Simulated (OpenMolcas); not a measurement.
# Cr³⁺ with 6 ligands (hydroxide): CASSCF and CASPT2 levels and susceptibility, part 2 of 2

Aim: the ligand-field states of Cr³⁺ in this surrounding, its lowest levels with spin-orbit coupling and its magnetic susceptibility.

OpenMolcas 26.06; ANO-RCC-VTZP, DKH2, active space 3 electrons in 5 orbitals (3d), orbitals: per spin and parity. Surroundings: 6 ligands (hydroxide) in tetragonal octahedron coordination (Ci) at 1.99 Å, the axial distance 2.030 Å. Ligand basis ANO-RCC-VDZP.

### 6 CASPT2: IPEA 0.25, imaginary shift 0.1 (closed shells correlated: 3s 3p of the metal, with ligand shells; the Frozen line counts the rest)

File a.inp:

```
>>> COPY JOB001 $Project.JobIph
&CASPT2
Multistate=10 1 2 3 4 5 6 7 8 9 10
NoMult
Frozen=5 6
IPEA=0.25
Imaginary=0.1
MaxIter=60
WThr=0.0 0.3 0.05
PrWF=0.5
NoMix
>>> COPY JOB002 $Project.JobIph
&CASPT2
Multistate=40 1 2 3 4 5 6 7 8 9 10 11 12 13 14 15 16 17 18 19 20 21 22
23 24 25 26 27 28 29 30 31 32 33 34 35 36 37 38 39 40
NoMult
Frozen=5 6
IPEA=0.25
Imaginary=0.1
MaxIter=60
WThr=0.0 0.3 0.05
PrWF=0.5
NoMix
```

Log:

```text
Orbital specifications:
      -----------------------

      Symmetry species                           1   2
                                                ag  au
      Frozen orbitals                            5   6
      Inactive orbitals                         13  15
      Active orbitals                            5   0
      Secondary orbitals                        64  65
      Deleted orbitals                           0   0
      Number of basis functions                 87  86
Type of calculation                        SS-CASPT2
      Fock operator                              state-specific
      IPEA shift                                 0.25
      Real shift                                 0.00
      Imaginary shift                            0.10
      The input orbitals will be transformed to quasi-canonical
Reference energy:       -1503.4468802163
      E2 (Non-variational):      -1.7867725222
      Shift correction:          -0.0017212858
      E2 (Variational):          -1.7884938080
      Total energy:           -1505.2353740243
      Residual norm:              0.0000004326
      Reference weight:           0.67162
      Contributions to the CASPT2 correlation energy
      Active & Virtual Only:         -0.0210005813
      One Inactive Excited:          -0.1979838115
      Two Inactive Excited:          -1.5677881294
Reference energy:       -1503.3832787947
      E2 (Non-variational):      -1.7789158315
      Shift correction:          -0.0017131483
      E2 (Variational):          -1.7806289798
      Total energy:           -1505.1639077745
      Residual norm:              0.0000009585
      Reference weight:           0.67281
      Contributions to the CASPT2 correlation energy
      Active & Virtual Only:         -0.0200902968
      One Inactive Excited:          -0.2005386679
      Two Inactive Excited:          -1.5582868667
::    CASPT2 Root  1     Total energy:  -1505.23537402
::    CASPT2 Root  2     Total energy:  -1505.16390777
::    CASPT2 Root  3     Total energy:  -1505.16267751
::    CASPT2 Root  4     Total energy:  -1505.15899211
::    CASPT2 Root  5     Total energy:  -1505.13456118
::    CASPT2 Root  6     Total energy:  -1505.12671615
::    CASPT2 Root  7     Total energy:  -1505.12418688
::    CASPT2 Root  8     Total energy:  -1505.07302463
::    CASPT2 Root  9     Total energy:  -1505.07247239
::    CASPT2 Root 10     Total energy:  -1505.06556610
Orbital specifications:
      -----------------------

      Symmetry species                           1   2
                                                ag  au
      Frozen orbitals                            5   6
      Inactive orbitals                         13  15
      Active orbitals                            5   0
      Secondary orbitals                        64  65
      Deleted orbitals                           0   0
      Number of basis functions                 87  86
Type of calculation                        SS-CASPT2
      Fock operator                              state-specific
      IPEA shift                                 0.25
      Real shift                                 0.00
      Imaginary shift                            0.10
      The input orbitals will be transformed to quasi-canonical
Reference energy:       -1503.3582792432
      E2 (Non-variational):      -1.8100780329
      Shift correction:          -0.0017763113
      E2 (Variational):          -1.8118543442
      Total energy:           -1505.1701335874
      Residual norm:              0.0000004369
      Reference weight:           0.66782
      Contributions to the CASPT2 correlation energy
      Active & Virtual Only:         -0.0288972963
      One Inactive Excited:          -0.2053367734
      Two Inactive Excited:          -1.5758439632
Reference energy:       -1503.3580137904
      E2 (Non-variational):      -1.8099076183
      Shift correction:          -0.0017756504
      E2 (Variational):          -1.8116832687
      Total energy:           -1505.1696970591
      Residual norm:              0.0000004296
      Reference weight:           0.66783
      Contributions to the CASPT2 correlation energy
      Active & Virtual Only:         -0.0288698786
      One Inactive Excited:          -0.2051577994
      Two Inactive Excited:          -1.5758799403
::    CASPT2 Root  1     Total energy:  -1505.17013359
::    CASPT2 Root  2     Total energy:  -1505.16969706
::    CASPT2 Root  3     Total energy:  -1505.16589015
::    CASPT2 Root  4     Total energy:  -1505.16597375
::    CASPT2 Root  5     Total energy:  -1505.16444708
::    CASPT2 Root  6     Total energy:  -1505.14001073
::    CASPT2 Root  7     Total energy:  -1505.13687635
::    CASPT2 Root  8     Total energy:  -1505.13623314
::    CASPT2 Root  9     Total energy:  -1505.11441539
::    CASPT2 Root 10     Total energy:  -1505.10044542
::    CASPT2 Root 11     Total energy:  -1505.09937316
::    CASPT2 Root 12     Total energy:  -1505.09665022
::    CASPT2 Root 13     Total energy:  -1505.09683241
::    CASPT2 Root 14     Total energy:  -1505.09530009
::    CASPT2 Root 15     Total energy:  -1505.09331759
::    CASPT2 Root 16     Total energy:  -1505.09105506
::    CASPT2 Root 17     Total energy:  -1505.08936085
::    CASPT2 Root 18     Total energy:  -1505.07645930
::    CASPT2 Root 19     Total energy:  -1505.07277453
::    CASPT2 Root 20     Total energy:  -1505.07093735
::    CASPT2 Root 21     Total energy:  -1505.04054000
::    CASPT2 Root 22     Total energy:  -1505.03755993
::    CASPT2 Root 23     Total energy:  -1505.03484282
::    CASPT2 Root 24     Total energy:  -1505.02618804
::    CASPT2 Root 25     Total energy:  -1505.02160410
::    CASPT2 Root 26     Total energy:  -1505.02209585
::    CASPT2 Root 27     Total energy:  -1505.03844176
::    CASPT2 Root 28     Total energy:  -1505.02723781
::    CASPT2 Root 29     Total energy:  -1505.02219769
::    CASPT2 Root 30     Total energy:  -1505.02008411
```

Time for this run: 6.1 min (1 thread of Arm Neoverse V1, shared host).

SS-CASPT2: lowest energy less the reference's lowest, -1.7885 hartree; reference weights 0.660 to 0.673.

Spin-free states:

| state | degeneracy | E (cm-1) |
| --- | --- | --- |
| quartet | 1 | 0 |
| doublet | 1 | 14319 |
| doublet | 1 | 14414 |
| doublet | 1 | 15232 |
| doublet | 1 | 15250 |
| doublet | 1 | 15567 |
| quartet | 1 | 15685 |
| quartet | 1 | 15955 |
| quartet | 1 | 16764 |
| doublet | 1 | 20930 |
| doublet | 1 | 21618 |
| doublet | 1 | 21759 |
| quartet | 1 | 22126 |
| quartet | 1 | 23848 |
| quartet | 1 | 24403 |
| doublet | 1 | 26547 |
| doublet | 1 | 29613 |
| doublet | 1 | 29849 |
| doublet | 1 | 30406 |
| doublet | 1 | 30446 |
| doublet | 1 | 30743 |
| doublet | 1 | 31178 |
| doublet | 1 | 31674 |
| doublet | 1 | 32046 |

With spin-orbit coupling:

| E (cm-1) | Degeneracy | 2S+1 | g |
| --- | --- | --- | --- |
| 0 | 2 | 4 | 1.93 3.43 4.38 |
| 1 | 2 | 4 | 0.46 0.50 5.86 |
| 14260 | 2 | 2 | 1.67 1.86 1.91 |
| 14360 | 2 | 2 | 1.63 1.66 2.01 |
| 15170 | 2 | 2 | 0.76 0.89 3.46 |
| 15240 | 2 | 2 | 0.32 0.92 1.48 |
| 15510 | 2 | 2 | 1.72 1.90 2.26 |
| 15700 | 2 | 4 | 0.73 0.84 4.74 |
| 15730 | 2 | 4 | 1.36 2.47 4.11 |
| 15990 | 2 | 4 | 2.29 3.35 3.83 |
| 16050 | 2 | 4 | 0.22 0.23 6.58 |
| 16790 | 2 | 4 | 0.52 0.57 5.98 |
| 16800 | 2 | 4 | 1.96 3.32 4.45 |
| 20920 | 2 | 2 | 1.84 1.87 1.97 |
| 21600 | 2 | 2 | 1.30 1.73 1.79 |
| 21720 | 2 | 2 | 1.71 1.93 2.72 |
| 22160 | 2 | 4 | 1.25 1.67 5.42 |
| 22210 | 2 | 4 | 1.53 2.20 4.97 |
| 23860 | 2 | 4 | 0.30 0.32 5.59 |
| 23880 | 2 | 4 | 1.85 3.82 4.38 |
| 24430 | 2 | 4 | 1.32 1.79 5.80 |
| 24440 | 2 | 4 | 1.66 2.45 5.40 |
| 26600 | 2 | 2 | 2.15 2.17 2.19 |
| 29620 | 2 | 2 | 1.76 1.86 2.01 |

Powder χT (cm³ K/mol): 1.79 at 2 K, 1.80 at 5 K, 1.81 at 10 K, 1.81 at 20 K, 1.81 at 50 K, 1.82 at 100 K, 1.82 at 150 K, 1.83 at 200 K, 1.83 at 250 K, 1.84 at 300 K.

### 7 The methods side by side

A. CASSCF
B. SS-CASPT2, IPEA 0.25, imaginary shift 0.1 (closed shells correlated: 3s 3p of the metal, with ligand shells; the Frozen line counts the rest)

| method | ground state | first state of that spin (cm-1) | first gap with spin-orbit (cm-1) | χT at 300 K |
| --- | --- | --- | --- | --- |
| A | quartet | quartet 13960 | 0.6 | 1.83 |
| B | quartet | quartet 15690 | 0.7 | 1.84 |

### 8 What came out

This closing draws on all 2 parts.

```
                                            quantity                                                                                                                                          value
                                              method  SS-CASPT2, IPEA 0.25, imaginary shift 0.1 (closed shells correlated: 3s 3p of the metal, with ligand shells; the Frozen line counts the rest)
                              spin-free ground state                                                                                                            quartet, 1-fold in its orbital part
first state of the same spin within the active space                                                                                                                          quartet at 15700 cm⁻¹
                                        lowest level                                                                                                                   2-fold, g = 1.93, 3.43, 4.38
                                          next level                                                                                                                                       0.7 cm⁻¹
                                         χT at 300 K                                                                                                                                 1.84 cm³ K/mol
                           effective moment at 300 K                                                                                                                                        3.83 μB
```

Cost by method:

| method | time of its own steps | time with the reference |
| --- | --- | --- |
| A. CASSCF | 44 s | 44 s |
| B. SS-CASPT2, IPEA 0.25, imaginary shift 0.1, +3s 3p | 6.1 min | 6.8 min |

Times are of one thread on a shared host.

**Reading.** The spin-free ground state (quartet) is 1-fold and keeps the highest spin of the shell. χT at 300 K is 1.84, against 1.88 cm³ K/mol for the spin alone; near agreement at one temperature doesn't show that the orbital moment is quenched.
